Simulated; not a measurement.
# Mo3Ir: a trial structure relaxed, part 2 of 4

Aim: relax Mo3Ir from this start, Ni3Sn (D0_19) type (P6_3/mmc, No. 194), and see where it ends.

DFT PBE, scalar-relativistic, plane waves, PAW.

### 3 Coarse relaxation

The input, input.yaml:

```yaml
crystal:
  lattice:
    - [5.6628612895, 0.0, 0.0]
    - [-2.8314306448, 4.9041817348, 0.0]
    - [0.0, 0.0, 4.5453199208]
  atoms:
    - { symbol: Mo, position: [0.833, 0.666, 0.25] }
    - { symbol: Mo, position: [0.167, 0.833, 0.75] }
    - { symbol: Mo, position: [0.334, 0.167, 0.25] }
    - { symbol: Mo, position: [0.167, 0.334, 0.75] }
    - { symbol: Mo, position: [0.833, 0.167, 0.25] }
    - { symbol: Mo, position: [0.666, 0.833, 0.75] }
    - { symbol: Ir, position: [0.3333333333, 0.6666666667, 0.25] }
    - { symbol: Ir, position: [0.6666666667, 0.3333333333, 0.75] }
basis:
  ecutwfc: 420
kpoints:
  mp_grid: { grid: [6, 6, 4] }
hamiltonian:
  xc: pbe
scf:
  occupations: { method: gaussian, width: 0.1 }
  lower_state_search: "off"
output:
  forces: true
  stress: true
  eigenvalues: true
relax:
  adjacent_minimum: "off"
  f_tol: 0.04
  max_steps: 70
  cell: { stress_tol: 0.4 }
```

Run with:

```bash
$ dft run input.yaml --threads 1 --pin off --max-ram 2560MiB --backend cpu --events-out ev --progress --plain --runs-dir out
```

The program printed:

```text
Warning: RAYON_NUM_THREADS=1 ignored (pool sized by the plan → 1); use --threads N
Engine: dft, aarch64-unknown-linux-gnu
Pseudopotentials: kind: paw
Pseudopotential: Mo, paw, valence charge 14, recommended cutoff 420 eV (normal), Mo.paw
Pseudopotential: Ir, paw, valence charge 17, recommended cutoff 420 eV (normal), Ir.paw
Functional definition: PBE
  parameter kappa = 0.804
  parameter beta = 0.06672455060314922
  exchange = pbe_x(kappa = kappa, mu = beta*pi^2/3)
  correlation = pbe_c(beta = beta)
Crystal: 8 atoms, lattice volume = 126.231 Å³
Basis set: ecut = 420 eV, 2451 PW (Γ), exchange–correlation on 80×80×64 points (8 copies of the dense FFT grid, shifted against one another)
Bands: 71, of which v1, the nominal top of the filled ones, is band 59 counted from 1 (58 counted from 0)
Symmetry: 24 space group operations
Space group: P63/mmc (ITA 194), of the structure as read, at distance tolerance 5.0e-5 Å
k-points: 21 of 144
Non-local potential: Mo, projectors of the file, l = 0: 3, l = 1: 2, l = 2: 2, l = 3: 1
Non-local potential: Ir, projectors of the file, l = 0: 3, l = 1: 2, l = 2: 2, l = 3: 1
PAW form: soft (Blöchl's): semilocal exchange-correlation on the pseudo side does not see the compensation charge
PAW one-centre angular grid: Mo, 590 points (default); XC on 64 Gauss nodes
PAW one-centre angular grid: Ir, 590 points (default); XC on 64 Gauss nodes
Initial density: superposition of atomic densities (neutral atoms: chi_scale 0, normalization atom), corrected by the library's trained network
Initial wavefunctions: pseudopotential atomic-orbital guess
Functional: x = pbe(κ = 0.804, μ = 0.2195149727645171), c = pbe(β = 0.06672455060314922)
SCF iter   1: F=—  HF=-53606.437515 eV  |F-HF|=—  |Δ(HF+E_count)|=         —  Δρ=9.33e-3  dr2=1.39e-1  ethr=1.77e-3  ⟨swp⟩=4.9  Hψ=4661  notcnv=0
preconditioner: auto → Kerker (q_TF=auto, 2.698 Å⁻¹)  [metal: Δε(μ)=0.012 eV  Ē_g=4.379 eV  σ=0.100 eV  W_gap=0.07  n_scr=44 (ndim 8)  ℏωp=24.3 eV  f_vac=0.000  D(μ)=15.79/eV (n_scr^D=240)]
SCF iter   2: F=—  HF=-53606.430241 eV  |F-HF|=—  |Δ(HF+E_count)|=   7.27e-3  Δρ=5.15e-3  dr2=3.92e-2  ethr=1.18e-4  ⟨swp⟩=1.0  Hψ=1722  notcnv=0  defer=1
SCF iter   3: F=—  HF=-53606.427607 eV  |F-HF|=—  |Δ(HF+E_count)|=   2.63e-3  Δρ=6.74e-4  dr2=4.20e-4  ethr=3.32e-5  ⟨swp⟩=2.0  Hψ=1924  notcnv=0  defer=1
SCF iter   4: F=—  HF=-53606.427581 eV  |F-HF|=—  |Δ(HF+E_count)|=   2.60e-5  Δρ=1.01e-4  dr2=9.35e-6  ethr=3.56e-7  ⟨swp⟩=2.1  Hψ=1959  notcnv=0  defer=1
SCF iter   5: F=—  HF=-53606.427592 eV  |F-HF|=—  |Δ(HF+E_count)|=   1.06e-5  Δρ=2.58e-5  dr2=7.50e-7  ethr=7.92e-9  ⟨swp⟩=2.8  Hψ=2333  notcnv=0  defer=1
SCF iter   6: F=-53606.427592 eV  HF=-53606.427592 eV  |F-HF|=1.05e-9  |Δ(HF+E_count)|=   5.74e-8  Δρ=3.86e-6  dr2=1.31e-8  ethr=8.47e-11  ⟨swp⟩=8.0  Hψ=5641  notcnv=0
SCF 1 converged in 6 iterations: F = -53606.427592 eV  dr2 = 1.31e-8
relax step   1: F+E_penalty+E_count = -53606.42759177 eV  Δ(F+E_penalty+E_count) = +0.000e0 eV  max|allowed force component| = 1.791e-1 eV/Å  Δτ_max = 0.0000 Å  P = -5.289 GPa  Ω = 126.231 Å³  (6 SCF iters, dr2 threshold 1.00e-7 eV, accepted)
Crystal: 8 atoms, lattice volume = 117.330 Å³
Basis set: ecut = 420 eV, 2307 PW (Γ), exchange–correlation on 80×80×64 points (8 copies of the dense FFT grid, shifted against one another)
Initial density: handed on by an earlier stage of this run
Initial wavefunctions: those handed on with the density
iter 1 solved again at ethr=8.85e-5 eV; its pass at ethr=3.10e-3 eV (dr2=1.04e-1 eV) is discarded
SCF iter   1: F=—  HF=-53606.194442 eV  |F-HF|=—  |Δ(HF+E_count)|=         —  Δρ=6.35e-3  dr2=1.05e-1  ethr=8.85e-5  ⟨swp⟩=1.1  Hψ=6400  notcnv=0
preconditioner: auto → Kerker (q_TF=auto, 2.731 Å⁻¹)  [metal: Δε(μ)=0.010 eV  Ē_g=4.813 eV  σ=0.100 eV  W_gap=0.06  n_scr=44 (ndim 8)  ℏωp=25.2 eV  f_vac=0.000  D(μ)=14.80/eV (n_scr^D=216)]
SCF iter   2: F=—  HF=-53606.187199 eV  |F-HF|=—  |Δ(HF+E_count)|=   7.24e-3  Δρ=3.63e-3  dr2=3.80e-2  ethr=8.85e-5  ⟨swp⟩=1.0  Hψ=1491  notcnv=0
SCF iter   3: F=—  HF=-53606.181879 eV  |F-HF|=—  |Δ(HF+E_count)|=   5.32e-3  Δρ=4.44e-4  dr2=3.85e-4  ethr=3.22e-5  ⟨swp⟩=2.0  Hψ=2006  notcnv=0
SCF iter   4: F=—  HF=-53606.181810 eV  |F-HF|=—  |Δ(HF+E_count)|=   6.89e-5  Δρ=1.04e-4  dr2=1.07e-5  ethr=3.27e-7  ⟨swp⟩=2.0  Hψ=2061  notcnv=0
iter 5 did not close the SCF: its close was put off for the readings that it lacked (scf_convergence_deferred on its scf_iter line)
SCF iter   5: F=-53606.181809 eV  HF=-53606.181809 eV  |F-HF|=6.94e-8  |Δ(HF+E_count)|=   9.70e-7  Δρ=2.14e-5  dr2=4.04e-7  ethr=9.06e-9  ⟨swp⟩=2.1  Hψ=2042  notcnv=0
SCF iter   6: F=-53606.181809 eV  HF=-53606.181809 eV  |F-HF|=2.84e-9  |Δ(HF+E_count)|=   1.03e-8  Δρ=4.37e-6  dr2=1.73e-8  ethr=3.43e-10  ⟨swp⟩=3.3  Hψ=5076  notcnv=0
SCF 2 converged in 6 iterations: F = -53606.181809 eV  dr2 = 1.73e-8
relax step   2: F+E_penalty+E_count = -53606.18180892 eV  Δ(F+E_penalty+E_count) = +2.458e-1 eV  max|allowed force component| = 1.420e-1 eV/Å  Δτ_max = 0.0215 Å  P = +15.989 GPa  Ω = 117.330 Å³  energy of the carried Pulay correction = +2.776e-3 eV  (6 SCF iters, dr2 threshold 8.00e-7 eV, rejected (line search))
Crystal: 8 atoms, lattice volume = 123.787 Å³
Basis set: ecut = 420 eV, 2403 PW (Γ), exchange–correlation on 80×80×64 points (8 copies of the dense FFT grid, shifted against one another)
iter 1 solved again at ethr=4.72e-5 eV; its pass at ethr=3.10e-3 eV (dr2=5.57e-2 eV) is discarded
SCF iter   1: F=—  HF=-53606.488239 eV  |F-HF|=—  |Δ(HF+E_count)|=         —  Δρ=4.44e-3  dr2=5.54e-2  ethr=4.72e-5  ⟨swp⟩=1.0  Hψ=6280  notcnv=0
preconditioner: auto → Kerker (q_TF=auto, 2.707 Å⁻¹)  [metal: Δε(μ)=0.018 eV  Ē_g=4.534 eV  σ=0.100 eV  W_gap=0.10  n_scr=44 (ndim 8)  ℏωp=24.5 eV  f_vac=0.000  D(μ)=15.40/eV (n_scr^D=216)]
SCF iter   2: F=—  HF=-53606.484854 eV  |F-HF|=—  |Δ(HF+E_count)|=   3.38e-3  Δρ=2.42e-3  dr2=1.82e-2  ethr=4.69e-5  ⟨swp⟩=1.0  Hψ=1491  notcnv=0
SCF iter   3: F=—  HF=-53606.482744 eV  |F-HF|=—  |Δ(HF+E_count)|=   2.11e-3  Δρ=3.46e-4  dr2=2.67e-4  ethr=1.55e-5  ⟨swp⟩=2.0  Hψ=1929  notcnv=0
SCF iter   4: F=—  HF=-53606.482702 eV  |F-HF|=—  |Δ(HF+E_count)|=   4.16e-5  Δρ=7.49e-5  dr2=6.83e-6  ethr=2.27e-7  ⟨swp⟩=2.0  Hψ=2061  notcnv=0
SCF iter   5: F=—  HF=-53606.482696 eV  |F-HF|=—  |Δ(HF+E_count)|=   5.94e-6  Δρ=1.68e-5  dr2=2.98e-7  ethr=5.79e-9  ⟨swp⟩=2.0  Hψ=1996  notcnv=0
SCF iter   6: F=—  HF=-53606.482696 eV  |F-HF|=—  |Δ(HF+E_count)|=   1.36e-8  Δρ=4.05e-6  dr2=1.54e-8  ethr=2.53e-10  ⟨swp⟩=2.8  Hψ=2699  notcnv=0
SCF iter   7: F=-53606.482696 eV  HF=-53606.482696 eV  |F-HF|=8.73e-11  |Δ(HF+E_count)|=  5.82e-11  Δρ=5.37e-7  dr2=3.09e-10  ethr=4.34e-12  ⟨swp⟩=4.8  Hψ=4501  notcnv=0
SCF 3 converged in 7 iterations: F = -53606.482696 eV  dr2 = 3.09e-10
relax step   3: F+E_penalty+E_count = -53606.48269607 eV  Δ(F+E_penalty+E_count) = -5.510e-2 eV  max|allowed force component| = 8.396e-2 eV/Å  Δτ_max = 0.0092 Å  P = -0.248 GPa  Ω = 123.787 Å³  energy of the carried Pulay correction = +7.426e-4 eV  (7 SCF iters, accepted)
[... 12 lines left out ...]
relax step   4: F+E_penalty+E_count = -53606.48906197 eV  Δ(F+E_penalty+E_count) = -6.366e-3 eV  max|allowed force component| = 2.923e-2 eV/Å  Δτ_max = 0.0053 Å  P = +0.499 GPa  Ω = 123.438 Å³  energy of the carried Pulay correction = +8.498e-4 eV  (6 SCF iters, dr2 threshold 8.00e-7 eV, accepted)
[... 12 lines left out ...]
relax step   5: F+E_penalty+E_count = -53606.50058985 eV  Δ(F+E_penalty+E_count) = -1.153e-2 eV  max|allowed force component| = 2.021e-3 eV/Å  Δτ_max = 0.0059 Å  P = +0.749 GPa  Ω = 123.315 Å³  energy of the carried Pulay correction = +8.878e-4 eV  (6 SCF iters, dr2 threshold 8.00e-7 eV, accepted)
[... 12 lines left out ...]
relax step   6: F+E_penalty+E_count = -53606.50131444 eV  Δ(F+E_penalty+E_count) = -7.246e-4 eV  max|allowed force component| = 1.366e-2 eV/Å  Δτ_max = 0.0034 Å  P = +0.266 GPa  Ω = 123.571 Å³  energy of the carried Pulay correction = +8.091e-4 eV  (6 SCF iters, dr2 threshold 8.00e-7 eV, accepted)
[... 12 lines left out ...]
relax step   7: F+E_penalty+E_count = -53606.50238521 eV  Δ(F+E_penalty+E_count) = -1.071e-3 eV  max|allowed force component| = 3.255e-4 eV/Å  Δτ_max = 0.0019 Å  P = -0.008 GPa  Ω = 123.673 Å³  energy of the carried Pulay correction = +7.776e-4 eV  (6 SCF iters, dr2 threshold 8.00e-7 eV, accepted)
Basis set: ecut = 420 eV, 2367 PW (Γ), exchange–correlation on 80×80×60 points (8 copies of the dense FFT grid, shifted against one another)
Initial wavefunctions: pseudopotential atomic-orbital guess (no wavefunctions were taken with the density)
iter 1 solved again at ethr=5.60e-8 eV; its pass at ethr=3.10e-3 eV (dr2=6.60e-5 eV) is discarded
SCF iter   1: F=—  HF=-53606.501577 eV  |F-HF|=—  |Δ(HF+E_count)|=         —  Δρ=1.02e-4  dr2=1.18e-6  ethr=5.60e-8  ⟨swp⟩=3.0  Hψ=8152  notcnv=0
preconditioner: auto → Kerker (q_TF=auto, 2.707 Å⁻¹)  [metal: Δε(μ)=0.020 eV  Ē_g=4.549 eV  σ=0.100 eV  W_gap=0.11  n_scr=44 (ndim 8)  ℏωp=24.5 eV  f_vac=0.000  D(μ)=11.17/eV (n_scr^D=136)]
SCF iter   2: F=—  HF=-53606.501508 eV  |F-HF|=—  |Δ(HF+E_count)|=   6.86e-5  Δρ=5.23e-5  dr2=2.99e-7  ethr=9.99e-10  ⟨swp⟩=2.1  Hψ=2215  notcnv=0
iter 3 did not close the SCF: its close was put off for the readings that it lacked (scf_convergence_deferred on its scf_iter line)
SCF iter   3: F=-53606.501511 eV  HF=-53606.501511 eV  |F-HF|=1.37e-9  |Δ(HF+E_count)|=   2.76e-6  Δρ=2.49e-6  dr2=2.05e-9  ethr=2.54e-10  ⟨swp⟩=2.0  Hψ=2644  notcnv=0
iter 4 did not close the SCF: its close was put off for the readings that it lacked (scf_convergence_deferred on its scf_iter line)
SCF iter   4: F=-53606.501511 eV  HF=-53606.501511 eV  |F-HF|=2.91e-11  |Δ(HF+E_count)|=   1.67e-9  Δρ=2.98e-7  dr2=7.08e-11  ethr=1.74e-12  ⟨swp⟩=2.0  Hψ=2066  notcnv=0
iter 5 did not close the SCF: its close was put off for the readings that it lacked (scf_convergence_deferred on its scf_iter line)
SCF iter   5: F=-53606.501511 eV  HF=-53606.501511 eV  |F-HF|=7.28e-12  |Δ(HF+E_count)|=    0.00e0  Δρ=8.82e-8  dr2=5.54e-12  ethr=1.00e-12  ⟨swp⟩=1.0  Hψ=1491  notcnv=0
iter 6 did not close the SCF: its close was put off for the readings that it lacked (scf_convergence_deferred on its scf_iter line)
SCF iter   6: F=-53606.501511 eV  HF=-53606.501511 eV  |F-HF|=7.28e-12  |Δ(HF+E_count)|=  7.28e-12  Δρ=1.16e-8  dr2=1.42e-13  ethr=1.00e-12  ⟨swp⟩=1.0  Hψ=1491  notcnv=0
SCF iter   7: F=-53606.501511 eV  HF=-53606.501511 eV  |F-HF|=1.46e-11  |Δ(HF+E_count)|=    0.00e0  Δρ=2.26e-9  dr2=6.28e-15  ethr=1.00e-12  ⟨swp⟩=1.0  Hψ=3066  notcnv=0
SCF 8 converged in 7 iterations: F = -53606.501511 eV  dr2 = 6.28e-15
relax step   8: F+E_penalty+E_count = -53606.50151092 eV  Δ(F+E_penalty+E_count) = +8.743e-4 eV  max|allowed force component| = 3.401e-4 eV/Å  Δτ_max = 0.0000 Å  P = -0.003 GPa  Ω = 123.673 Å³  stress off target by 6.15e-3 GPa  SCF on the basis re-selected at this cell (its energy is not comparable with the rows above)  (7 SCF iters)
basis re-selected at this cell: Δ(F+E_penalty+E_count) = +8.743e-4 eV, ΔP = +0.005 GPa vs the last step (what re-selecting the basis moved, of the pressure what is left beyond the Pulay correction that the steps carried, after the strain that the cell walked since its last selection, with what the two solves' SCF thresholds leave and, on support functions, any second-order correction that the steps lacked; it is no measure of the basis error at this ecutwfc). The dense FFT grid was sized anew with the basis: this SCF ran on 40×40×30 points, the steps before it on 40×40×32, so part of this shift can come from that change (see relax.cell in the input reference). This SCF's stress stands 6.15e-3 GPa from its target on what of the cell is left free (relax.cell.stress_tol is 4.00e-1 GPa) and its largest allowed force component is 3.40e-4 eV/Å (relax.f_tol is 4.00e-2 eV/Å): within both
SCF converged after 7 iterations
Free energy (F): -53606.501511 eV
Harris-Foulkes:  -53606.501511 eV  (|F-HF|=1.46e-11)
Internal energy: -53606.445646 eV  (E = F + TS)
E sigma→0 (E₀):  -53606.473578 eV
Entropy (-TS):   -0.055865 eV (-6.983 meV/atom)
Fermi energy:    21.366410 eV
--- Per-component energies (eV) ---
  E_band       = -551.656398
  E_kinetic    = 3892.291843
  E_local      = -7113.595885  (includes V_loc(G=0)·N_el)
  E_nonlocal   = 1004.651239
  E_hartree    = 2483.949008
  E_xc         = -1636.980598
  E_vxc        = -1974.460859  (∫ρ·V_xc dr)
  E_paw        = -37654.930000  (= ΣΔE_a)
  E_vpaw       = -1328.441126  (= ΣTr[D̂ρ^β])
  E_aug_tail   = 0.000369  (compensation charges beyond the density's cutoff)
  E_ewald      = -14581.831622
  E_smearing   = -0.055865  (= −TS)
  E_closure    = -0.000000  (closes the sum)
  Σ components = -53606.501511   (vs F -53606.501511, Δ=0.00e0)
--- Forces (eV/Å), atoms counted from 1 ---
  atom   1  Mo    -0.00000000     0.00034009     0.00000000
  atom   2  Mo    -0.00029453     0.00017005     0.00000000
  atom   3  Mo    -0.00029453    -0.00017005     0.00000000
  atom   4  Mo     0.00000000    -0.00034009     0.00000000
  atom   5  Mo     0.00029453    -0.00017005     0.00000000
  atom   6  Mo     0.00029453     0.00017005     0.00000000
  atom   7  Ir     0.00000000     0.00000000     0.00000000
  atom   8  Ir    -0.00000000    -0.00000000     0.00000000
  max |Σ_I F_I| component: 1.16e-17 eV/Å
--- Stress (GPa, compression-positive) ---
       -0.006149       0.000000       0.000000
        0.000000      -0.006149       0.000000
        0.000000       0.000000       0.003886
  P = ⅓ Tr σ = -0.0028 GPa (-0.028 kbar)
--- Band table (eV; the first three rows and the last of 21) ---
  k-point 0: bands = ["-70.5566", "-70.5564", "-39.3324", "-39.1700", "-39.1700", "-39.1152", "-39.0638", "-39.0638", "-27.4649", "-27.4598", "-27.4311", "-27.4311", "-27.4254", "-27.4254", "-13.9254", "-13.8718", "-13.6334", "-13.5483", "-13.5483", "-13.4943", "-13.4943", "-13.4702", "-13.4702", "-13.2692", "-12.9544", "-12.9544", "-12.8956", "-12.8956", "-12.8723", "-12.8723", "-12.8536", "-12.7554", "13.6233", "15.7748", "16.1490", "16.1490", "16.2355", "16.4641", "16.7473", "16.7473", "16.9026", "16.9026", "17.1798", "18.7795", "18.7795", "19.7114", "19.9223", "19.9223", "20.0519", "20.3821", "20.3821", "20.6550", "20.7264", "20.7264", "20.8468", "20.8756", "20.8756", "20.8974", "21.2356", "21.2356", "21.6263", "21.6263", "23.1359", "24.2755", "24.2755", "24.4069", "24.4069", "24.7082", "24.7082", "25.0708", "25.0708"]
  k-point 1: bands = ["-70.5566", "-70.5564", "-39.3014", "-39.1543", "-39.1543", "-39.1479", "-39.0793", "-39.0793", "-27.4630", "-27.4595", "-27.4310", "-27.4310", "-27.4269", "-27.4269", "-13.9048", "-13.8714", "-13.7366", "-13.7366", "-13.5944", "-13.5944", "-13.5191", "-13.2101", "-13.1998", "-13.1998", "-12.9522", "-12.9522", "-12.9164", "-12.9045", "-12.9017", "-12.9017", "-12.8373", "-12.8373", "14.2624", "15.5266", "16.0136", "16.0136", "16.2628", "16.3922", "16.3922", "16.5644", "17.9316", "17.9316", "18.0375", "18.1133", "18.1133", "18.4557", "19.8071", "19.8071", "19.8802", "19.8802", "20.1436", "20.3393", "20.3806", "20.3806", "20.6408", "21.3628", "21.3628", "21.5974", "22.0271", "22.0271", "22.9273", "22.9273", "23.1962", "23.8260", "23.8260", "24.2589", "24.2589", "24.4282", "24.4282", "24.5103", "24.7371"]
  k-point 2: bands = ["-70.5565", "-70.5565", "-39.2256", "-39.2256", "-39.1167", "-39.1167", "-39.1167", "-39.1167", "-27.4601", "-27.4601", "-27.4296", "-27.4296", "-27.4296", "-27.4296", "-13.8748", "-13.8748", "-13.7499", "-13.7499", "-13.7499", "-13.7499", "-13.2319", "-13.2319", "-13.0650", "-13.0650", "-12.9679", "-12.9679", "-12.9679", "-12.9679", "-12.8865", "-12.8865", "-12.8865", "-12.8865", "15.3624", "15.3624", "16.1985", "16.1985", "16.1985", "16.1985", "16.4564", "16.4564", "17.8213", "17.8213", "17.8213", "17.8213", "17.8838", "17.8838", "19.8683", "19.8683", "19.8761", "19.8761", "19.8761", "19.8761", "21.1811", "21.1811", "21.1811", "21.1811", "22.2875", "22.2875", "22.4182", "22.4182", "22.9301", "22.9301", "22.9301", "22.9301", "23.7573", "23.7573", "23.7573", "23.7573", "24.5427", "24.5427", "24.5427"]
  k-point 20: bands = ["-70.5565", "-70.5565", "-39.1786", "-39.1786", "-39.1647", "-39.1647", "-39.1167", "-39.1167", "-27.4600", "-27.4600", "-27.4275", "-27.4275", "-27.4275", "-27.4275", "-13.7254", "-13.7254", "-13.6762", "-13.6762", "-13.6330", "-13.6330", "-13.2673", "-13.2673", "-13.2301", "-13.2301", "-13.0695", "-13.0695", "-13.0551", "-13.0551", "-12.9007", "-12.9007", "-12.8731", "-12.8731", "16.4009", "16.4009", "17.1437", "17.1437", "17.2326", "17.2326", "17.5318", "17.5318", "18.1901", "18.1901", "18.2065", "18.2065", "18.3707", "18.3707", "18.8835", "18.8835", "19.4137", "19.4137", "19.5522", "19.5522", "19.5896", "19.5896", "19.8618", "19.8618", "20.9766", "20.9766", "21.1366", "21.1366", "21.4083", "21.4083", "22.0134", "22.0134", "23.8398", "23.8398", "23.9690", "23.9690", "24.3404", "24.3404", "24.4640"]
--- Relaxed structure (7 steps of the walk, 6 accepted, 1 SCFs on fresh bases) ---
  F+E_penalty+E_count = -53606.50151092 eV   max|allowed force component| = 3.401e-4 eV/Å   (the final SCF, on the basis selected at the relaxed cell)
  cell:  # Å, volume = 123.6729 Å³
    - [5.685626820049777, 2.8983679800295676e-11, 0.0]
    - [-2.8428134100499887, 4.923897262586749, 0.0]
    - [0.0, 0.0, 4.4176098743338965]
  atoms:
    - { symbol: Mo, position: [0.8352351340820972, 0.6704702681641944, 0.24999999999999997] }
    - { symbol: Mo, position: [0.1647648659179028, 0.8352351340820973, 0.7499999999999999] }
    - { symbol: Mo, position: [0.3295297318358056, 0.1647648659179028, 0.24999999999999997] }
    - { symbol: Mo, position: [0.1647648659179028, 0.3295297318358056, 0.7499999999999999] }
    - { symbol: Mo, position: [0.8352351340820974, 0.1647648659179028, 0.24999999999999997] }
    - { symbol: Mo, position: [0.6704702681641944, 0.8352351340820972, 0.7499999999999999] }
    - { symbol: Ir, position: [0.33333333333333337, 0.6666666666666669, 0.24999999999999997] }
    - { symbol: Ir, position: [0.6666666666666667, 0.33333333333333337, 0.7499999999999999] }
```

It took 98 s on 1 thread of Arm Neoverse V1, shared host; peak memory 0.47 GiB.

The steps of the relaxation:

| step | E - E(step 1) (eV/cell) | largest force component (eV/Å) | pressure (GPa) | volume (Å³) |
| --- | --- | --- | --- | --- |
| 1 | 0.0000 | 0.1791 | -5.29 | 126.23 |
| 2 | 0.2458 | 0.1420 | 15.99 | 117.33 |
| 3 | -0.0551 | 0.0840 | -0.25 | 123.79 |
| 4 | -0.0615 | 0.0292 | 0.50 | 123.44 |
| 5 | -0.0730 | 0.0020 | 0.75 | 123.31 |
| 6 | -0.0737 | 0.0137 | 0.27 | 123.57 |
| 7 | -0.0748 | 0.0003 | -0.01 | 123.67 |
| 8 | -0.0739 | 0.0003 | 0.00 | 123.67 |

Step 1 is the start. Step 8 repeats the geometry before it on a plane-wave basis chosen anew for that cell, so its energy need not be comparable with the rows above. Step 2 was tried and not accepted.

|  | before | after | change |
| --- | --- | --- | --- |
| a (Å) | 5.663 | 5.686 | +0.4 % |
| b (Å) | 5.663 | 5.686 | +0.4 % |
| c (Å) | 4.545 | 4.418 | -2.8 % |
| volume (Å³/atom) | 15.78 | 15.46 | -2.0 % |
| shortest distance (Å) | 2.798 | 2.741 | -2.0 % |
| space group (0.01 Å) | P6_3/mmc | P6_3/mmc | same |

The run keeps the 24 symmetry operations of the start, so it could not have lowered the symmetry.

(Continued in part 3 of 4.)
